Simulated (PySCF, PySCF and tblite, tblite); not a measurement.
# C7H12O4: conformers and averaged spectra, part 2 of 4

PySCF and tblite. Atoms count from 0. Earlier steps stand in the parts before.

### Step 4. GFN2-xTB relaxation, conformer 5

What the job is given:

```
{"job": {"xc": "GFN2-xTB", "basis": "xTB", "kind": "relax"}, "charge": 0, "multiplicity": 1}
C      4.134100    -0.481300     0.195300
O      2.724300    -0.294200     0.416800
C      2.387400     0.985400     0.648600
O      3.102400     1.975000     0.652900
C      0.867500     1.057300     0.897700
O      0.376300     1.150200     1.999600
O      0.233000     1.002100    -0.304300
C     -1.195600     1.062600    -0.256800
C     -1.788600    -0.292000    -0.696700
C     -3.316100    -0.184000    -0.824900
C     -1.426900    -1.412700     0.272200
H      4.304400    -1.547400     0.034700
H      4.698200    -0.156700     1.079000
H      4.444600     0.066800    -0.701400
H     -1.503000     1.848500    -0.966800
H     -1.586600     1.358200     0.734500
H     -1.373300    -0.548900    -1.674000
H     -3.741100    -1.135400    -1.174800
H     -3.587000     0.594100    -1.548000
H     -3.772400     0.071200     0.135700
H     -1.773900    -1.180900     1.292800
H     -1.878100    -2.355700    -0.035800
H     -0.334400    -1.555200     0.322500
```

Output:

```text
step      E/eV     max force
  0   -1017.06402    2.039
  1   -1017.15695    2.002
  2   -1017.19004    0.695
  3   -1017.20121    0.198
  4   -1017.20642    0.196
  5   -1017.21030    0.354
  6   -1017.21260    0.163
  7   -1017.21401    0.100
  8   -1017.21499    0.075
  9   -1017.21539    0.047
 10   -1017.21569    0.045
 11   -1017.21594    0.051
 12   -1017.21625    0.060
 13   -1017.21655    0.049
 14   -1017.21687    0.043
 15   -1017.21717    0.040
 16   -1017.21717    0.040
 17   -1017.21729    0.036
 18   -1017.21746    0.043
 19   -1017.21752    0.022
 20   -1017.21757    0.017
 21   -1017.21761    0.017
 22   -1017.21764    0.014
 23   -1017.21768    0.016
 24   -1017.21772    0.017
 25   -1017.21777    0.017
 26   -1017.21782    0.019
 27   -1017.21786    0.019
 28   -1017.21789    0.017
 29   -1017.21792    0.020
 30   -1017.21798    0.022
 31   -1017.21800    0.016
 32   -1017.21802    0.008
 33   -1017.21804    0.009
 34   -1017.21805    0.013
 35   -1017.21808    0.017
 36   -1017.21810    0.014
 37   -1017.21813    0.014
 38   -1017.21817    0.016
 39   -1017.21822    0.018
 40   -1017.21828    0.022
 41   -1017.21834    0.020
 42   -1017.21837    0.013
 43   -1017.21840    0.012
 44   -1017.21843    0.014
 45   -1017.21845    0.014
 46   -1017.21847    0.009
 47   -1017.21848    0.007
 48   -1017.21850    0.007
 49   -1017.21851    0.007
 50   -1017.21852    0.006
 51   -1017.21852    0.006
 52   -1017.21853    0.005
 53   -1017.21854    0.005
 54   -1017.21854    0.007
 55   -1017.21855    0.008
 56   -1017.21856    0.006
 57   -1017.21856    0.006
 58   -1017.21857    0.004
 59   -1017.21857    0.005
 60   -1017.21858    0.006
 61   -1017.21858    0.005
 62   -1017.21859    0.005
 63   -1017.21859    0.005
 64   -1017.21860    0.006
 65   -1017.21860    0.004
 66   -1017.21860    0.004
```

The energy fell by 0.155 eV, and the atoms moved 0.04 Å (root mean square).

**GFN2-xTB relaxation, conformer 6**

What the job is given:

```
{"job": {"xc": "GFN2-xTB", "basis": "xTB", "kind": "relax"}, "charge": 0, "multiplicity": 1}
C      3.675700     0.987400     0.386100
O      2.394100     0.592400    -0.137400
C      2.330400    -0.737900    -0.398900
O      3.186500    -1.571000    -0.266800
C      0.926900    -1.048500    -0.947100
O      0.699400    -1.203100    -2.143800
O      0.056900    -1.102800     0.072600
C     -1.304000    -1.384600    -0.254800
C     -2.186700    -0.146100    -0.090900
C     -1.811000     0.958300    -1.074800
C     -2.135200     0.393000     1.337000
H      4.454600     0.789500    -0.341400
H      3.871700     0.482200     1.342900
H      3.635300     2.066200     0.572100
H     -1.650700    -2.163100     0.432400
H     -1.415500    -1.799600    -1.258000
H     -3.226500    -0.434300    -0.298800
H     -0.801900     1.339800    -0.885400
H     -2.505500     1.803700    -1.002000
H     -1.832900     0.589100    -2.102400
H     -2.421400    -0.374500     2.061000
H     -1.128500     0.747500     1.599800
H     -2.816500     1.243600     1.476600
```

Output:

```text
step      E/eV     max force
  0   -1017.05149    2.311
  1   -1017.13442    2.377
  2   -1017.17708    0.519
  3   -1017.18687    0.256
  4   -1017.19424    0.216
  5   -1017.19815    0.340
  6   -1017.20083    0.129
  7   -1017.20252    0.105
  8   -1017.20352    0.083
  9   -1017.20421    0.052
 10   -1017.20458    0.043
 11   -1017.20491    0.055
 12   -1017.20525    0.058
 13   -1017.20559    0.039
 14   -1017.20559    0.039
 15   -1017.20574    0.036
 16   -1017.20592    0.032
 17   -1017.20601    0.021
 18   -1017.20611    0.026
 19   -1017.20620    0.024
 20   -1017.20628    0.025
 21   -1017.20637    0.025
 22   -1017.20645    0.023
 23   -1017.20654    0.023
 24   -1017.20661    0.018
 25   -1017.20667    0.018
 26   -1017.20674    0.021
 27   -1017.20680    0.021
 28   -1017.20685    0.017
 29   -1017.20689    0.013
 30   -1017.20693    0.013
 31   -1017.20697    0.019
 32   -1017.20703    0.028
 33   -1017.20712    0.031
 34   -1017.20723    0.023
 35   -1017.20735    0.027
 36   -1017.20746    0.022
 37   -1017.20754    0.027
 38   -1017.20761    0.024
 39   -1017.20765    0.013
 40   -1017.20769    0.013
 41   -1017.20774    0.018
 42   -1017.20778    0.025
 43   -1017.20783    0.024
 44   -1017.20789    0.018
 45   -1017.20794    0.016
 46   -1017.20799    0.019
 47   -1017.20805    0.022
 48   -1017.20810    0.019
 49   -1017.20815    0.015
 50   -1017.20819    0.016
 51   -1017.20823    0.016
 52   -1017.20825    0.013
 53   -1017.20827    0.008
 54   -1017.20828    0.008
 55   -1017.20829    0.010
 56   -1017.20831    0.012
 57   -1017.20834    0.012
 58   -1017.20836    0.014
 59   -1017.20839    0.013
 60   -1017.20841    0.014
 61   -1017.20844    0.015
 62   -1017.20847    0.010
 63   -1017.20850    0.010
 64   -1017.20852    0.012
 65   -1017.20855    0.014
 66   -1017.20857    0.013
 67   -1017.20860    0.010
 68   -1017.20863    0.010
 69   -1017.20867    0.015
 70   -1017.20870    0.017
 71   -1017.20874    0.015
 72   -1017.20878    0.014
 73   -1017.20882    0.014
 74   -1017.20887    0.017
 75   -1017.20892    0.016
 76   -1017.20894    0.012
 77   -1017.20896    0.008
 78   -1017.20897    0.007
 79   -1017.20898    0.008
 80   -1017.20899    0.008
 81   -1017.20899    0.009
 82   -1017.20900    0.009
 83   -1017.20901    0.008
 84   -1017.20902    0.010
 85   -1017.20903    0.013
 86   -1017.20905    0.016
 87   -1017.20906    0.013
 88   -1017.20908    0.009
 89   -1017.20909    0.007
 90   -1017.20909    0.007
 91   -1017.20910    0.007
 92   -1017.20911    0.006
 93   -1017.20912    0.009
 94   -1017.20913    0.010
 95   -1017.20914    0.011
 96   -1017.20916    0.012
 97   -1017.20917    0.011
 98   -1017.20919    0.011
 99   -1017.20921    0.011
100   -1017.20923    0.009
101   -1017.20924    0.007
102   -1017.20926    0.008
103   -1017.20927    0.011
104   -1017.20929    0.011
105   -1017.20930    0.009
106   -1017.20931    0.007
107   -1017.20931    0.007
108   -1017.20932    0.006
109   -1017.20932    0.006
110   -1017.20933    0.005
111   -1017.20933    0.004
```

The energy fell by 0.158 eV, and the atoms moved 0.09 Å (root mean square).

### Step 5. GFN2-xTB relaxation, conformer 7

What the job is given:

```
{"job": {"xc": "GFN2-xTB", "basis": "xTB", "kind": "relax"}, "charge": 0, "multiplicity": 1}
C      4.649800     0.181900    -0.223200
O      3.478200    -0.627500    -0.067900
C      2.324900     0.045300    -0.114000
O      2.183700     1.255800    -0.300400
C      1.128400    -0.931700     0.079600
O      1.254100    -2.130000     0.244000
O     -0.035800    -0.244400     0.008900
C     -1.200500    -1.052400     0.180500
C     -2.461900    -0.187800     0.092900
C     -2.585800     0.494700    -1.268800
C     -2.494300     0.864200     1.201600
H      4.631400     0.663100    -1.203600
H      5.517600    -0.457900    -0.148200
H      4.704200     0.931500     0.572300
H     -1.172300    -1.548200     1.154100
H     -1.236000    -1.819200    -0.598900
H     -3.337100    -0.835500     0.224600
H     -3.519200     1.053900    -1.346200
H     -2.576200    -0.243500    -2.072200
H     -1.750800     1.195300    -1.442700
H     -3.429300     1.442600     1.179300
H     -2.421300     0.393400     2.188700
H     -1.656600     1.583600     1.120900
```

Output:

```text
step      E/eV     max force
  0   -1017.02905    2.552
  1   -1017.10800    2.635
  2   -1017.15417    0.310
  3   -1017.15961    0.241
  4   -1017.16372    0.215
  5   -1017.16646    0.211
  6   -1017.16875    0.119
  7   -1017.17011    0.083
  8   -1017.17124    0.100
  9   -1017.17211    0.096
 10   -1017.17288    0.061
 11   -1017.17355    0.070
 12   -1017.17444    0.127
 13   -1017.17552    0.139
 14   -1017.17657    0.092
 15   -1017.17729    0.056
 16   -1017.17776    0.055
 17   -1017.17812    0.056
 18   -1017.17845    0.045
 19   -1017.17876    0.050
 20   -1017.17904    0.050
 21   -1017.17932    0.059
 22   -1017.17962    0.039
 23   -1017.17962    0.039
 24   -1017.17975    0.027
 25   -1017.17993    0.039
 26   -1017.18001    0.026
 27   -1017.18010    0.035
 28   -1017.18024    0.028
 29   -1017.18030    0.026
 30   -1017.18043    0.031
 31   -1017.18057    0.053
 32   -1017.18074    0.041
 33   -1017.18086    0.025
 34   -1017.18095    0.024
 35   -1017.18105    0.026
 36   -1017.18114    0.023
 37   -1017.18123    0.028
 38   -1017.18135    0.029
 39   -1017.18152    0.045
 40   -1017.18171    0.048
 41   -1017.18189    0.030
 42   -1017.18205    0.031
 43   -1017.18224    0.037
 44   -1017.18249    0.053
 45   -1017.18278    0.048
 46   -1017.18301    0.029
 47   -1017.18319    0.026
 48   -1017.18332    0.029
 49   -1017.18346    0.030
 50   -1017.18357    0.029
 51   -1017.18366    0.025
 52   -1017.18374    0.021
 53   -1017.18381    0.021
 54   -1017.18386    0.014
 55   -1017.18390    0.013
 56   -1017.18392    0.015
 57   -1017.18395    0.015
 58   -1017.18397    0.010
 59   -1017.18398    0.010
 60   -1017.18400    0.009
 61   -1017.18401    0.009
 62   -1017.18403    0.009
 63   -1017.18404    0.008
 64   -1017.18405    0.007
 65   -1017.18406    0.009
 66   -1017.18408    0.009
 67   -1017.18409    0.010
 68   -1017.18411    0.009
 69   -1017.18412    0.008
 70   -1017.18413    0.008
 71   -1017.18414    0.005
 72   -1017.18414    0.005
 73   -1017.18415    0.005
 74   -1017.18415    0.006
 75   -1017.18416    0.005
 76   -1017.18416    0.004
 77   -1017.18416    0.004
 78   -1017.18417    0.004
 79   -1017.18417    0.004
 80   -1017.18417    0.005
 81   -1017.18418    0.004
```

Gain 0.155 eV; displacement 0.09 Å root mean square.

### Step 6. Shieldings, conformer 1: PBE0/6-31G*

What the job is given:

```
{"job": {"xc": "PBE0", "basis": "6-31G*", "kind": "nmr", "pop": true}, "charge": 0, "multiplicity": 1}
C      4.566398    -0.145308     1.049206
O      3.421958     0.203312     0.272102
C      2.299515    -0.448042     0.529398
O      2.148418    -1.289993     1.372133
C      1.179886     0.004301    -0.428681
O      1.196363    -0.207173    -1.610674
O      0.226968     0.617329     0.247918
C     -0.939202     1.021041    -0.480505
C     -1.938047    -0.131725    -0.621598
C     -3.125322     0.323027    -1.465023
C     -2.389945    -0.612616     0.754346
H      4.264677    -0.408758     2.064352
H      5.217560     0.725227     1.049452
H      5.072618    -0.996305     0.591010
H     -0.631902     1.380163    -1.467784
H     -1.368522     1.839325     0.100669
H     -1.428745    -0.952638    -1.137087
H     -3.836466    -0.491101    -1.576471
H     -2.800020     0.632705    -2.455109
H     -3.632348     1.159704    -0.989029
H     -3.046975    -1.472945     0.656207
H     -1.532161    -0.899826     1.357503
H     -2.929459     0.177282     1.272975
```

Output:

```text
coarse grid: 19392 points
cycle   1  E = -574.0155440654  dE =  1.812e+00  |g| = 1.241e+00  |ddm| = 4.492e+00
cycle   2  E = -573.2251716101  dE =  7.904e-01  |g| = 2.409e+00  |ddm| = 2.476e+00
cycle   3  E = -574.2925926895  dE = -1.067e+00  |g| = 3.608e-01  |ddm| = 1.820e+00
cycle   4  E = -574.3155958194  dE = -2.300e-02  |g| = 1.351e-01  |ddm| = 3.565e-01
cycle   5  E = -574.3187758276  dE = -3.180e-03  |g| = 3.033e-02  |ddm| = 1.020e-01
cycle   6  E = -574.3189795277  dE = -2.037e-04  |g| = 7.079e-03  |ddm| = 2.923e-02
cycle   7  E = -574.3189902346  dE = -1.071e-05  |g| = 2.276e-03  |ddm| = 7.032e-03
cycle   8  E = -574.3189909990  dE = -7.645e-07  |g| = 1.241e-03  |ddm| = 2.334e-03
final grid: 187752 points
cycle   9  E = -574.2227256546  dE = -2.241e-05  |g| = 1.562e-02  |ddm| = 2.924e-02
cycle  10  E = -574.2226694535  dE =  5.620e-05  |g| = 2.337e-02  |ddm| = 2.747e-02
cycle  11  E = -574.2227744931  dE = -1.050e-04  |g| = 3.361e-03  |ddm| = 1.640e-02
cycle  12  E = -574.2227767008  dE = -2.208e-06  |g| = 5.521e-04  |ddm| = 2.551e-03
cycle  13  E = -574.2227767569  dE = -5.618e-08  |g| = 1.600e-04  |ddm| = 5.158e-04
cycle  14  E = -574.2227767620  dE = -5.094e-09  |g| = 3.592e-05  |ddm| = 1.580e-04
cycle  15  E = -574.2227767623  dE = -2.819e-10  |g| = 1.176e-05  |ddm| = 4.558e-05
converged SCF energy = -574.2227767623

GIAO shielding tensors (ppm)
atom      isotropic    diamagn.    paramagn.     s11        s22        s33       span
  0 C      146.756     238.840     -92.084    115.139    135.765    189.365     74.225
  1 O      171.547     395.045    -223.498      4.605    243.831    266.207    261.602
  2 C       41.597     254.540    -212.943    -49.983     77.971     96.803    146.786
  3 O      -43.798     399.363    -443.161   -274.209   -185.308    328.122    602.331
  4 C       42.247     252.126    -209.880    -49.297     78.557     97.480    146.776
  5 O      -43.955     400.831    -444.786   -278.352   -184.664    331.151    609.503
  6 O      150.129     400.943    -250.814     -9.755    205.325    254.816    264.572
  7 C      126.911     245.189    -118.278     88.642    130.742    161.350     72.709
  8 C      166.835     244.314     -77.479    154.157    170.978    175.370     21.214
  9 C      177.255     247.473     -70.218    163.936    170.576    197.254     33.317
 10 C      176.487     249.992     -73.504    163.680    171.028    194.754     31.073
 11 H       27.731      25.553       2.179     23.926     26.912     32.355      8.429
 12 H       28.817      26.213       2.604     24.979     27.463     34.007      9.028
 13 H       28.848      25.169       3.679     24.493     27.010     35.040     10.547
 14 H       27.460      32.100      -4.640     22.727     29.614     30.039      7.312
 15 H       29.022      32.538      -3.516     24.477     30.048     32.541      8.064
 16 H       30.086      32.818      -2.731     26.754     29.399     34.105      7.351
 17 H       31.264      29.624       1.641     27.024     29.094     37.675     10.650
 18 H       31.350      29.725       1.625     26.532     29.556     37.961     11.429
 19 H       31.867      30.103       1.764     28.414     29.949     37.237      8.823
 20 H       31.363      31.661      -0.298     27.255     28.988     37.847     10.592
 21 H       30.599      32.252      -1.653     24.884     30.663     36.251     11.366
 22 H       31.819      32.247      -0.428     28.781     29.496     37.178      8.397
```

Run time: 43 s. Hardware: 1 thread of Arm Neoverse V2, shared host; peak memory 0.86 GiB.

In short: HOMO -7.59 eV, LUMO -0.38 eV; dipole 1.68 D.

Orbitals, density, ELF and potential are computed afterwards from the orbital file.

Frontier orbitals at PBE0/6-31G*, with the share of their density that lies nearest to each atom:

```tsv
orbital	energy (eV)	lies on
HOMO	-7.59	O3, O5 about 37 % each; C2, C4 about 6 % each
LUMO	-0.38	C2, C4 about 24 % each; O3, O5 about 16 % each; O1, O6 about 7 % each
```

ELF in a plane through or near 8 of the atoms.

Values, 10 rows by 14 columns:
```
0.00 0.00 0.00 0.00 0.00 0.00 0.00 0.00 0.00 0.00 0.00 0.00 0.00 0.00
0.00 0.00 0.00 0.00 0.00 0.00 0.00 0.00 0.00 0.00 0.00 0.00 0.00 0.00
0.00 0.00 0.00 0.00 0.00 0.01 0.18 0.01 0.16 0.36 0.73 0.00 0.00 0.00
0.00 0.00 0.07 0.04 0.75 0.04 0.62 0.07 0.38 0.81 0.91 0.02 0.00 0.00
0.00 0.01 0.47 0.43 0.62 0.56 0.56 0.10 0.67 0.86 0.37 0.16 0.00 0.00
0.00 0.01 0.54 0.36 0.45 0.27 0.40 0.16 0.42 0.70 0.63 0.23 0.00 0.00
0.00 0.00 0.20 0.77 0.71 0.78 0.02 0.04 0.63 0.61 0.02 0.00 0.00 0.00
0.00 0.00 0.04 0.05 0.66 0.78 0.06 0.96 0.92 0.95 0.33 0.00 0.00 0.00
0.00 0.00 0.00 0.00 0.00 0.02 0.00 0.22 0.16 0.28 0.03 0.00 0.00 0.00
0.00 0.00 0.00 0.00 0.00 0.00 0.00 0.00 0.00 0.00 0.00 0.00 0.00 0.00
```
The map spans 15.8 Å across and 9.2 Å up, centred on the molecule. Atoms in the plane (x, y in Å): O1 (-3.4, 0.6), C2 (-2.4, -0.2), C4 (-1.1, 0.6), C8 (2.0, 0.0), C9 (3.4, 0.7), C10 (2.1, -1.5), H18 (3.3, 1.7), H21 (1.1, -2.0).

On the surface of density 0.002 e/bohr³ the electrostatic potential runs from -1.47 V near O5 to 1.06 V near H12.

### Step 7. Shieldings, conformer 2: PBE0/6-31G*

What the job is given:

```
{"job": {"xc": "PBE0", "basis": "6-31G*", "kind": "nmr", "pop": false}, "charge": 0, "multiplicity": 1}
C      4.617742    -0.562239     0.089452
O      3.391503     0.127049    -0.150502
C      2.313500    -0.621582    -0.320992
O      2.274013    -1.820418    -0.272434
C      1.082717     0.256644    -0.620976
O      0.860019     0.726759    -1.702879
O      0.339937     0.373793     0.463962
C     -0.911663     1.063731     0.353658
C     -2.082082     0.081656     0.462707
C     -2.068163    -0.905586    -0.701046
C     -3.391386     0.865254     0.499173
H      5.312742     0.177868     0.477002
H      4.992770    -0.985757    -0.843635
H      4.461995    -1.366943     0.809944
H     -0.940552     1.592745    -0.603937
H     -0.934419     1.783373     1.175971
H     -1.967753    -0.473866     1.399323
H     -1.150098    -1.489088    -0.702471
H     -2.142165    -0.377510    -1.649353
H     -2.906772    -1.592694    -0.620297
H     -3.514514     1.439481    -0.416233
H     -4.232131     0.183180     0.592235
H     -3.409993     1.551135     1.342802
```

Output:

```text
coarse grid: 19392 points
cycle   1  E = -574.0147030079  dE =  1.811e+00  |g| = 1.241e+00  |ddm| = 4.488e+00
cycle   2  E = -573.2125397109  dE =  8.022e-01  |g| = 2.421e+00  |ddm| = 2.485e+00
cycle   3  E = -574.2899611180  dE = -1.077e+00  |g| = 3.703e-01  |ddm| = 1.835e+00
cycle   4  E = -574.3143025324  dE = -2.434e-02  |g| = 1.361e-01  |ddm| = 3.660e-01
cycle   5  E = -574.3175305848  dE = -3.228e-03  |g| = 3.074e-02  |ddm| = 1.028e-01
cycle   6  E = -574.3177382266  dE = -2.076e-04  |g| = 7.675e-03  |ddm| = 2.983e-02
cycle   7  E = -574.3177498035  dE = -1.158e-05  |g| = 3.176e-03  |ddm| = 7.886e-03
cycle   8  E = -574.3177514602  dE = -1.657e-06  |g| = 1.315e-03  |ddm| = 2.954e-03
final grid: 187752 points
cycle   9  E = -574.2218179008  dE = -2.136e-05  |g| = 1.588e-02  |ddm| = 2.988e-02
cycle  10  E = -574.2217554554  dE =  6.245e-05  |g| = 2.421e-02  |ddm| = 2.812e-02
cycle  11  E = -574.2218677286  dE = -1.123e-04  |g| = 3.684e-03  |ddm| = 1.718e-02
cycle  12  E = -574.2218703850  dE = -2.656e-06  |g| = 5.453e-04  |ddm| = 2.779e-03
cycle  13  E = -574.2218704402  dE = -5.517e-08  |g| = 1.583e-04  |ddm| = 5.193e-04
cycle  14  E = -574.2218704453  dE = -5.081e-09  |g| = 3.419e-05  |ddm| = 1.557e-04
cycle  15  E = -574.2218704455  dE = -2.597e-10  |g| = 1.039e-05  |ddm| = 4.339e-05
converged SCF energy = -574.2218704455

GIAO shielding tensors (ppm)
atom      isotropic    diamagn.    paramagn.     s11        s22        s33       span
  0 C      146.160     238.835     -92.675    115.784    134.247    188.451     72.667
  1 O      171.116     395.569    -224.453      5.080    245.682    262.587    257.506
  2 C       41.132     254.440    -213.308    -50.163     77.517     96.042    146.206
  3 O      -45.730     398.358    -444.088   -273.502   -185.704    322.018    595.520
  4 C       41.717     251.840    -210.123    -50.742     81.630     94.262    145.004
  5 O      -33.883     400.629    -434.512   -267.989   -163.567    329.909    597.898
  6 O      151.387     400.845    -249.459      1.134    200.016    253.010    251.876
  7 C      129.867     245.580    -115.713     88.435    136.240    164.926     76.491
  8 C      165.605     242.588     -76.983    156.503    166.302    174.011     17.507
  9 C      176.983     250.662     -73.680    164.657    172.681    193.610     28.953
 10 C      177.313     247.418     -70.105    163.977    170.775    197.188     33.210
 11 H       28.769      26.363       2.407     25.090     27.411     33.807      8.717
 12 H       28.736      24.983       3.753     24.514     26.886     34.808     10.294
 13 H       28.013      25.825       2.188     24.276     26.797     32.968      8.692
 14 H       27.360      32.613      -5.253     23.076     28.913     30.091      7.015
 15 H       28.754      32.028      -3.274     22.909     30.142     33.212     10.303
 16 H       30.224      32.054      -1.830     26.970     28.633     35.068      8.098
 17 H       30.870      33.065      -2.195     25.479     30.897     36.235     10.756
 18 H       31.719      32.548      -0.828     28.719     29.962     36.477      7.759
 19 H       31.425      31.945      -0.520     26.960     29.277     38.037     11.077
 20 H       31.707      29.809       1.898     28.080     30.105     36.936      8.857
 21 H       31.258      29.432       1.826     26.987     29.067     37.719     10.732
 22 H       31.464      29.515       1.950     26.936     29.292     38.165     11.229
```

Wall time 30 s (1 thread of Arm Neoverse V2, shared host); peak memory 0.88 GiB.

In short: HOMO -7.60 eV, LUMO -0.07 eV; dipole 2.18 D.

[end of part 2 of 4]
